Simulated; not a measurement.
# CH₅FSeSi₂: geometry optimisation

Method: RKS PBE0-D4/def2-SVP; program: unnamed code.

**1. Where the work starts**

SMILES `F[SiH]1C[SiH2][Se]1`, 10 atoms, charge 0, spin multiplicity 1.

Atoms are counted from 1 here; the program's logs count them from 0.

Bond lengths: F1–Si2 1.642 Å, Si2–C3 1.887 Å, Si2–Se5 2.297 Å, Si2–H6 1.499 Å, C3–Si4 1.905 Å, C3–H7 1.109 Å, C3–H8 1.109 Å, Si4–Se5 2.324 Å, Si4–H9 1.504 Å, Si4–H10 1.503 Å. Angles: F1–Si2–C3 111.6°, F1–Si2–Se5 112.3°, F1–Si2–H6 105.7°, C3–Si2–Se5 96.4°, C3–Si2–H6 117.4°, Se5–Si2–H6 113.7°, Si2–C3–Si4 94.6°, Si2–C3–H7 111.9°, Si2–C3–H8 114.1°, Si4–C3–H7 113.2°, Si4–C3–H8 113.9°, H7–C3–H8 108.7°, C3–Si4–Se5 95.0°, C3–Si4–H9 114.5°, C3–Si4–H10 113.7°, Se5–Si4–H9 112.5°, Se5–Si4–H10 111.8°, H9–Si4–H10 108.9° and more.

Coordinates:

| atom | x (Å) | y (Å) | z (Å) |
| --- | --- | --- | --- |
| F1 | -2.01454 | 1.44386 | 0.93597 |
| Si2 | -0.41553 | 1.12878 | 0.73436 |
| C3 | -0.08676 | -0.72359 | 0.59038 |
| Si4 | 0.58002 | -0.62092 | -1.19134 |
| Se5 | 0.32390 | 1.68236 | -1.36920 |
| H6 | 0.28484 | 1.87026 | 1.83334 |
| H7 | -1.01973 | -1.31778 | 0.67521 |
| H8 | 0.64898 | -1.11078 | 1.32431 |
| H9 | -0.23746 | -1.37009 | -2.20704 |
| H10 | 2.01957 | -1.03340 | -1.32299 |

**2. Relaxation**

Input file input.yaml:

```yaml
crystal:
  periodic: [false, false, false]
  atoms:
    - { symbol: F, position_ang: [-2.01454, 1.44386, 0.935969] }
    - { symbol: Si, position_ang: [-0.415526, 1.128779, 0.734361] }
    - { symbol: C, position_ang: [-0.086758, -0.723595, 0.59038] }
    - { symbol: Si, position_ang: [0.580016, -0.620922, -1.191338] }
    - { symbol: Se, position_ang: [0.323904, 1.682363, -1.369202] }
    - { symbol: H, position_ang: [0.284843, 1.87026, 1.833338] }
    - { symbol: H, position_ang: [-1.019732, -1.317778, 0.675208] }
    - { symbol: H, position_ang: [0.648982, -1.110777, 1.324309] }
    - { symbol: H, position_ang: [-0.237457, -1.370092, -2.207036] }
    - { symbol: H, position_ang: [2.019568, -1.0334, -1.322991] }
basis:
  gaussian: { orbitals: def2-SVP }
hamiltonian:
  xc: pbe0
  dispersion: d4
output:
  forces: true
relax:
  f_tol: 0.003
  max_steps: 120
```

Command:

```sh
$ dft run input.yaml --threads 1 --pin off --max-ram 2560MiB --backend cpu --events-out ev --progress --plain --runs-dir out
```

What time and memory should one allow on 1 thread of Intel Xeon Platinum 8488C (Sapphire Rapids), shared host?

About 31 s, with a peak of 0.34 GiB.
